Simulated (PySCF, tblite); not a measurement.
**C2H11FGeSi3: geometry, infrared bands and NMR shifts**

Wanted: the infrared bands and NMR shifts of C2H11FGeSi3 (`[F][GeH2][C@@H]1[SiH2]C[SiH2][SiH2]1`), by calculation.

Computed with tblite 0.8.0 and PySCF 2.14.0, with density-fitted response routines of our own, on a single molecule in the gas phase. Atoms count from 0, in the outputs and in this text.

### Step 1. The molecule as given

18 atoms, charge 0, multiplicity 1; geometry from: force field or distance geometry start.

Bonds of the start (Å): F0–Ge1 1.75, Ge1–C2 1.92, C2–Si3 1.86, Si3–C4 1.87, C4–Si5 1.88, Si5–Si6 2.25, Si6–C2 1.85, Ge1–H7 1.56, Ge1–H8 1.57, C2–H9 1.12, Si3–H10 1.47, Si3–H11 1.47, C4–H12 1.10, C4–H13 1.12, Si5–H14 1.47, Si5–H15 1.45, Si6–H16 1.45, Si6–H17 1.46.

### Step 2. Geometry optimisation with GFN2-xTB

The job: settings as JSON, then the geometry in Å.

```
{"job": {"kind": "relax", "xc": "GFN2-xTB", "basis": "xTB"}, "charge": 0, "multiplicity": 1}
F      2.779500     2.541900     0.508200
Ge     2.462400     0.860900     0.146500
C      0.702000     0.527900    -0.533400
Si    -0.661100     1.139100     0.567600
C     -2.196100     0.126600     0.204100
Si    -1.487900    -1.607800     0.286300
Si     0.372300    -1.251300    -0.931300
H      3.476900     0.464700    -0.964600
H      2.807200    -0.036000     1.386800
H      0.604400     1.104300    -1.486600
H     -0.328200     1.065100     1.999200
H     -0.975900     2.542800     0.274200
H     -3.005900     0.295300     0.934600
H     -2.498300     0.308300    -0.860600
H     -1.160600    -1.975900     1.676600
H     -2.353000    -2.597700    -0.327300
H     -0.008000    -1.349000    -2.332300
H      1.461600    -2.152800    -0.559600
```

Command:

```
OMP_NUM_THREADS=1 python probes_run.py task.json out
```

One launch serves the whole session: the jobs run in the order shown.

The program printed:

```text
step      E/eV     max force
  0    -591.19025    1.982
  1    -591.35547    0.937
  2    -591.45852    0.694
  3    -591.52656    0.644
  4    -591.58573    0.675
  5    -591.62414    0.446
  6    -591.65005    0.336
  7    -591.66638    0.302
  8    -591.68243    0.390
  9    -591.69898    0.380
 10    -591.71289    0.229
 11    -591.72048    0.150
 12    -591.72397    0.138
 13    -591.72673    0.164
 14    -591.73003    0.173
 15    -591.73350    0.190
 16    -591.73629    0.141
 17    -591.73794    0.097
 18    -591.73904    0.086
 19    -591.74036    0.107
 20    -591.74236    0.124
 21    -591.74505    0.131
 22    -591.74796    0.116
 23    -591.75061    0.108
 24    -591.75306    0.131
 25    -591.75608    0.151
 26    -591.76033    0.188
 27    -591.76489    0.169
 28    -591.76799    0.112
 29    -591.76993    0.111
 30    -591.77176    0.113
 31    -591.77357    0.134
 32    -591.77538    0.127
 33    -591.77699    0.083
 34    -591.77835    0.087
 35    -591.77961    0.081
 36    -591.78078    0.089
 37    -591.78174    0.074
 38    -591.78241    0.053
 39    -591.78286    0.048
 40    -591.78320    0.042
 41    -591.78352    0.047
 42    -591.78389    0.046
 43    -591.78426    0.043
 44    -591.78457    0.041
 45    -591.78480    0.036
 46    -591.78501    0.033
 47    -591.78527    0.039
 48    -591.78560    0.049
 49    -591.78596    0.047
 50    -591.78629    0.046
 51    -591.78658    0.040
 52    -591.78684    0.038
 53    -591.78712    0.039
 54    -591.78739    0.036
 55    -591.78768    0.048
 56    -591.78797    0.043
 57    -591.78825    0.041
 58    -591.78851    0.032
 59    -591.78877    0.038
 60    -591.78902    0.043
 61    -591.78927    0.039
 62    -591.78948    0.035
 63    -591.78964    0.030
 64    -591.78984    0.037
 65    -591.79012    0.046
 66    -591.79037    0.039
 67    -591.79052    0.026
 68    -591.79060    0.027
 69    -591.79069    0.030
 70    -591.79085    0.047
 71    -591.79108    0.055
 72    -591.79131    0.045
 73    -591.79145    0.023
 74    -591.79153    0.017
 75    -591.79159    0.021
 76    -591.79168    0.025
 77    -591.79182    0.030
 78    -591.79195    0.025
 79    -591.79205    0.022
 80    -591.79213    0.022
 81    -591.79223    0.023
 82    -591.79237    0.025
 83    -591.79255    0.028
 84    -591.79272    0.027
 85    -591.79287    0.032
 86    -591.79303    0.043
 87    -591.79327    0.045
 88    -591.79359    0.031
 89    -591.79383    0.029
 90    -591.79396    0.029
 91    -591.79407    0.034
 92    -591.79423    0.043
 93    -591.79451    0.044
 94    -591.79487    0.032
 95    -591.79515    0.035
 96    -591.79533    0.034
 97    -591.79552    0.044
 98    -591.79574    0.041
 99    -591.79616    0.043
100    -591.79675    0.057
101    -591.79737    0.065
102    -591.79790    0.062
103    -591.79833    0.038
104    -591.79862    0.035
105    -591.79889    0.050
106    -591.79920    0.055
107    -591.79970    0.065
108    -591.80067    0.099
109    -591.80117    0.065
110    -591.80154    0.053
111    -591.80181    0.039
112    -591.80211    0.039
113    -591.80231    0.045
114    -591.80265    0.046
115    -591.80296    0.034
116    -591.80329    0.035
117    -591.80359    0.034
118    -591.80384    0.030
119    -591.80407    0.039
120    -591.80424    0.033
121    -591.80437    0.023
122    -591.80449    0.023
123    -591.80461    0.019
124    -591.80475    0.023
125    -591.80488    0.028
126    -591.80500    0.025
127    -591.80511    0.022
128    -591.80520    0.022
129    -591.80528    0.023
130    -591.80536    0.025
131    -591.80543    0.018
132    -591.80548    0.015
133    -591.80552    0.014
134    -591.80555    0.014
135    -591.80557    0.011
136    -591.80558    0.011
137    -591.80559    0.009
```

The steps of the relaxation: (not every step is listed)

| step | energy from step 0 (eV) | largest force (eV/Å) |
| --- | --- | --- |
| 0 | 0.0000 | 1.9822 |
| 1 | -0.1652 | 0.9371 |
| 2 | -0.2683 | 0.6938 |
| 3 | -0.3363 | 0.6436 |
| 4 | -0.3955 | 0.6751 |
| 5 | -0.4339 | 0.4461 |
| 6 | -0.4598 | 0.3357 |
| 7 | -0.4761 | 0.3017 |
| 8 | -0.4922 | 0.3897 |
| 20 | -0.5521 | 0.1236 |
| 32 | -0.5851 | 0.1272 |
| 44 | -0.5943 | 0.0413 |
| 56 | -0.5977 | 0.0427 |
| 68 | -0.6004 | 0.0270 |
| 80 | -0.6019 | 0.0217 |
| 92 | -0.6040 | 0.0433 |
| 104 | -0.6084 | 0.0347 |
| 116 | -0.6130 | 0.0351 |
| 128 | -0.6150 | 0.0223 |
| 132 | -0.6152 | 0.0152 |
| 133 | -0.6153 | 0.0136 |
| 134 | -0.6153 | 0.0144 |
| 135 | -0.6153 | 0.0114 |
| 136 | -0.6153 | 0.0107 |
| 137 | -0.6153 | 0.0087 |

Close pairs (by a distance rule), those that changed most:

| bond | before (Å) | after (Å) | change (Å) |
| --- | --- | --- | --- |
| C2–Si6 | 1.853 | 1.921 | +0.069 |
| Si5–Si6 | 2.252 | 2.318 | +0.067 |
| Ge1–H8 | 1.569 | 1.510 | -0.059 |
| C2–Si3 | 1.856 | 1.913 | +0.057 |
| Ge1–H7 | 1.556 | 1.514 | -0.042 |
| Ge1–C2 | 1.916 | 1.957 | +0.041 |
| C4–Si5 | 1.875 | 1.913 | +0.037 |
| Si3–C4 | 1.874 | 1.908 | +0.033 |

The final coordinates are the input of the step that follows.

### Step 3. Vibrational analysis with GFN2-xTB

The job: settings as JSON, then the geometry in Å.

```
{"job": {"kind": "ir", "xc": "GFN2-xTB", "basis": "xTB"}, "charge": 0, "multiplicity": 1}
F      2.521334     2.687980     0.123362
Ge     2.496123     0.935693    -0.085389
C      0.668119     0.437203    -0.575782
Si    -0.564333     1.165313     0.693314
C     -2.148472     0.139149     0.415490
Si    -1.729677    -1.683898     0.016550
Si     0.440129    -1.460936    -0.768576
H      3.589387     0.758369    -1.117181
H      2.971153     0.479671     1.273068
H      0.467142     0.902356    -1.543970
H     -0.067785     0.937966     2.059804
H     -0.794885     2.596433     0.469071
H     -2.802573     0.222826     1.279481
H     -2.703265     0.566535    -0.418841
H     -1.855728    -2.489358     1.239641
H     -2.709954    -2.233234    -0.931964
H      0.742757    -1.806522    -2.166619
H      1.471769    -2.149228     0.026886
```

The program printed:

```text
mode    cm-1     km/mol
  1      33.3      2.11
  2      42.1      1.84
  3      89.5      4.17
  4      93.5      0.46
  5     155.9      1.31
  6     166.0      7.72
  7     232.7      1.38
  8     263.1      3.98
  9     339.6     33.55
 10     402.4     44.94
 11     428.7      4.87
 12     436.1     13.24
 13     451.1      1.83
 14     460.0    173.35
 15     503.4     32.41
 16     525.4      4.76
 17     542.9      3.05
 18     578.4     22.46
 19     587.3    188.42
 20     607.6     29.65
 21     638.7     80.76
 22     656.0    189.08
 23     670.3     56.49
 24     682.6    126.26
 25     739.5    221.83
 26     761.9    455.27
 27     768.9    282.65
 28     782.9    293.86
 29     789.6    383.97
 30     792.4    156.26
 31     808.9     96.60
 32     824.2    132.80
 33     993.8      5.78
 34    1035.9     82.54
 35    1043.9     58.51
 36    1116.5     77.53
 37    1464.7      0.96
 38    1858.2    323.27
 39    1932.9    461.39
 40    2149.7    156.00
 41    2174.5    147.87
 42    2181.7    261.12
 43    2192.0    229.75
 44    2197.2    838.66
 45    2235.7    313.95
 46    2916.6     29.43
 47    2984.0     30.04
 48    3011.8     21.30
```

Which atoms move in the most intense modes:

| cm⁻¹ | km/mol | atoms |
| --- | --- | --- |
| 762 | 455.3 | H11 20 %, C2 19 %, H10 17 %, C4 11 % |
| 769 | 282.6 | H11 39 %, H10 38 % |
| 783 | 293.9 | C4 30 %, C2 14 %, Si3 10 % |
| 790 | 384.0 | H8 30 %, H7 27 %, C2 16 % |
| 1858 | 323.3 | H7 71 %, H8 28 % |
| 1933 | 461.4 | H8 71 %, H7 28 % |
| 2197 | 838.7 | H10 54 %, H14 36 % |
| 2236 | 313.9 | H11 96 % |

### Step 4. Nuclear shieldings: PBE0/pcSseg-1

The job, as its differences from that of step 3:

```diff
@@ -1,2 +1,2 @@
-{"job": {"kind": "ir", "xc": "GFN2-xTB", "basis": "xTB"}, "charge": 0, "multiplicity": 1}
+{"job": {"kind": "nmr", "xc": "PBE0", "basis": "pcSseg-1"}, "charge": 0, "multiplicity": 1}
 F      2.521334     2.687980     0.123362
```

Level: GIAO PBE0/pcSseg-1 NMR shielding, non-relativistic, gas phase.

The program printed:

```text
coarse grid: 69504 points
cycle   1  E = -3126.9749753686  dE = -3.483e-01  |g| = 1.119e+00  |ddm| = 3.968e+00
cycle   2  E = -3126.7816424826  dE =  1.933e-01  |g| = 1.534e+00  |ddm| = 1.587e+00
cycle   3  E = -3127.1103440361  dE = -3.287e-01  |g| = 2.236e-01  |ddm| = 1.117e+00
cycle   4  E = -3127.1172465585  dE = -6.903e-03  |g| = 6.770e-02  |ddm| = 1.580e-01
cycle   5  E = -3127.1177938998  dE = -5.473e-04  |g| = 1.663e-02  |ddm| = 5.783e-02
cycle   6  E = -3127.1178731030  dE = -7.920e-05  |g| = 4.323e-03  |ddm| = 2.469e-02
cycle   7  E = -3127.1178769667  dE = -3.864e-06  |g| = 1.005e-03  |ddm| = 4.379e-03
final grid: 141928 points
cycle   8  E = -3127.1178138671  dE =  1.120e-08  |g| = 1.222e-03  |ddm| = 3.592e-03
cycle   9  E = -3127.1178136042  dE =  2.628e-07  |g| = 1.613e-03  |ddm| = 2.898e-03
cycle  10  E = -3127.1178142334  dE = -6.291e-07  |g| = 1.236e-04  |ddm| = 1.566e-03
cycle  11  E = -3127.1178142376  dE = -4.208e-09  |g| = 2.133e-05  |ddm| = 1.675e-04
cycle  12  E = -3127.1178142376  dE = -6.639e-11  |g| = 5.150e-06  |ddm| = 1.892e-05
converged SCF energy = -3127.1178142376

GIAO shielding tensors (ppm)
atom      isotropic    diamagn.    paramagn.     s11        s22        s33       span
  0 F      400.375     475.155     -74.780    369.316    378.811    452.997     83.681
  1 Ge    1281.896    2753.528   -1471.632   1117.058   1289.823   1438.806    321.748
  2 C      191.752     264.527     -72.776    174.930    194.121    206.204     31.274
  3 Si     373.464     881.482    -508.018    302.051    392.433    425.906    123.855
  4 C      197.018     258.607     -61.589    188.639    193.177    209.237     20.598
  5 Si     420.890     880.378    -459.489    373.004    409.587    480.078    107.074
  6 Si     427.536     881.095    -453.559    381.417    420.937    480.255     98.838
  7 H       25.853      27.413      -1.560     18.484     21.555     37.521     19.037
  8 H       26.255      28.419      -2.164     19.956     21.966     36.842     16.887
  9 H       31.447      33.899      -2.452     26.496     28.285     39.561     13.064
 10 H       27.356      30.696      -3.340     22.766     26.666     32.635      9.870
 11 H       26.683      30.057      -3.374     21.508     25.738     32.801     11.293
 12 H       31.455      30.054       1.401     25.332     27.830     41.204     15.872
 13 H       31.740      31.697       0.043     26.146     28.504     40.569     14.423
 14 H       27.640      29.013      -1.373     23.901     24.998     34.021     10.120
 15 H       27.514      28.735      -1.220     23.521     24.862     34.159     10.638
 16 H       27.602      29.339      -1.736     23.153     25.305     34.349     11.196
 17 H       27.952      29.677      -1.725     23.302     27.013     33.542     10.240
```

Wall time 1.8 min (1 thread of Arm Neoverse N1, shared host); peak memory 1.1 GiB.

Shifts follow as δ = σ(reference) − σ, with reference shieldings (ppm) from runs at the same level and on the same kind of geometry: 1H TMS 31.72, 13C TMS 186.9, 29Si TMS 349.2, 19F CFCl3 170.9, 73Ge GeMe4 1331. The references are single molecules in the gas phase, so shifts against H2O, NH3, PH3, H3PO4 or CFCl3 are not on the usual liquid scales and can be off by tens of ppm.

| atoms | environment | σ (ppm) | δ (ppm) |
| --- | --- | --- | --- |
| C2 | sp3 CH bonded to Ge and 2 Si | 191.8 | -4.8 |
| C4 | sp3 CH2 bonded to 2 Si | 197.0 | -10.1 |
| H7 | hydrogen on a germanium bonded to C, F | 25.85 | 5.86 |
| H8 | hydrogen on a germanium bonded to C, F | 26.25 | 5.46 |
| H11 | hydrogen on a silicon bonded to 2 C, in a 5-membered ring | 26.68 | 5.03 |
| H10 | hydrogen on a silicon bonded to 2 C, in a 5-membered ring | 27.36 | 4.36 |
| H15 | hydrogen on a silicon bonded to C, Si, in a 5-membered ring | 27.51 | 4.20 |
| H16 | hydrogen on a silicon bonded to C, Si, in a 5-membered ring | 27.60 | 4.11 |
| H14 | hydrogen on a silicon bonded to C, Si, in a 5-membered ring | 27.64 | 4.08 |
| H17 | hydrogen on a silicon bonded to C, Si, in a 5-membered ring | 27.95 | 3.76 |
| H9 | hydrogen on an sp3 CH bonded to Ge and 2 Si | 31.45 | 0.27 |
| H12 | hydrogen on an sp3 CH2 bonded to 2 Si | 31.45 | 0.26 |
| H13 | hydrogen on an sp3 CH2 bonded to 2 Si | 31.74 | -0.02 |
| F0 | fluorine bonded to Ge | 400.4 | -229.4 |
| Ge1 | germanium bonded to C, F, 2 H | 1282 | 49 |
| Si3 | silicon bonded to 2 C, 2 H, in a 5-membered ring | 373.5 | -24.3 |
| Si5 | silicon bonded to C, Si, 2 H, in a 5-membered ring | 420.9 | -71.7 |
| Si6 | silicon bonded to C, Si, 2 H, in a 5-membered ring | 427.5 | -78.4 |

The run also stored atomic charges by several schemes (e):

| atoms | Mulliken | IAO | Hirshfeld | ESP fit |
| --- | --- | --- | --- | --- |
| F0 | -0.52 | -0.55 | -0.27 | -0.36 |
| Ge1 | 0.76 | 0.94 | 0.42 | 0.55 |
| C2 | -1.12 | -0.90 | -0.27 | -0.51 |
| Si3 | 0.72 | 0.76 | 0.33 | 0.51 |
| C4 | -0.85 | -0.81 | -0.25 | -0.53 |
| Si5 | 0.35 | 0.45 | 0.25 | 0.36 |
| Si6 | 0.38 | 0.43 | 0.24 | 0.16 |

Mayer bond orders: F0–Ge1 0.76, Ge1–C2 0.92, C2–Si3 0.82, Si3–C4 0.90, C4–Si5 0.91, Si5–Si6 0.92, Si6–C2 0.83.

Ring of atoms C2, Si3, C4, Si5, Si6: NICS(0) -3.6, NICS(1) -3.3, NICS(1)zz -0.2 ppm (means of both faces).

Orbitals, density, ELF and potential are computed afterwards from the orbital file.

Frontier orbitals at PBE0/pcSseg-1, with the share of their density that lies nearest to each atom:

| orbital | energy (eV) | lies on |
| --- | --- | --- |
| HOMO | -8.21 | Si5, Si6 about 21 % each; C2 17 % |
| LUMO | -0.49 | Si5, Si6 about 16 % each; 4 H atoms about 9 % each |

ELF in a plane through or near 5 of the atoms.

Ten even steps from '0' (0.00) to '9' (1.00):
```
0000000000000000000000000000
0000000000000000000000000000
0000000000013420000000000000
0000000000169982000000000000
0000000000399994000000000000
0000134420189995111320000000
0001478860036313755652000000
0002684660033143932641000000
0001477731368516823531000000
0000012132766841479741000000
0003574252842741242244310000
0009999623678836842189972000
0009999952256042981499983000
0005999920021271885799981000
0000256200024533442246520000
0000000000013663100000000000
0000000000001221000000000000
0000000000000000000000000000
0000000000000000000000000000
0000000000000000000000000000
```
The map spans 12.5 Å across and 10.5 Å up, centred on the molecule. Atoms in the plane (x, y in Å): F0 (-3.4, 1.4), C2 (-0.8, -0.1), C4 (1.9, 1.0), Si6 (0.1, -1.7), H7 (-3.7, -1.1).

On the surface of density 0.002 e/bohr³ the electrostatic potential runs from -1.58 V near F0 to 1.36 V near H7.

### Step 5. What came out

| quantity | value |
| --- | --- |
| strongest single infrared mode (GFN2-xTB) | 2197 cm⁻¹, 839 km/mol |
| zero-point energy (GFN2-xTB) | 67.7 kcal/mol |
| 13C shifts against TMS (PBE0/pcSseg-1) | -4.8, -10.1 ppm |
| 1H shifts against TMS (PBE0/pcSseg-1) | 5.86, 5.46, 5.03, 4.36, 4.20, 4.11, 4.08, 3.76, 0.27, 0.26, -0.02 ppm |
| 19F shifts against CFCl3 (PBE0/pcSseg-1) | -229.4 ppm |
| 73Ge shifts against GeMe4 (PBE0/pcSseg-1) | 49 ppm |
| 29Si shifts against TMS (PBE0/pcSseg-1) | -24.3, -71.7, -78.4 ppm |
| surface potential, least and greatest | -1.58 V and 1.36 V |

**Reading.** Relaxing lowered the energy by 0.615 eV in 137 steps; the close pair that moved most is C2–Si6, from 1.853 to 1.921 Å. No mode is imaginary among the 48: a minimum at this level. The strongest single mode, at 2197 cm⁻¹, moves mainly H10 and H14. GFN2-xTB is a fitted tight-binding method: band positions and strengths are rough. Its intensities can rank the bands wrongly. At PBE0/pcSseg-1: Shielding is most anisotropic at Ge1 (span 322 ppm, paramagnetic term -1472 ppm). At PBE0/pcSseg-1, counted by nearest atom on the grid, the HOMO lies on Si5, Si6 about 21 % each; C2 17 %, the LUMO on Si5, Si6 about 16 % each; 4 H atoms about 9 % each. Spin-orbit coupling is left out, which matters for shieldings and couplings at and beside the heavy atoms.
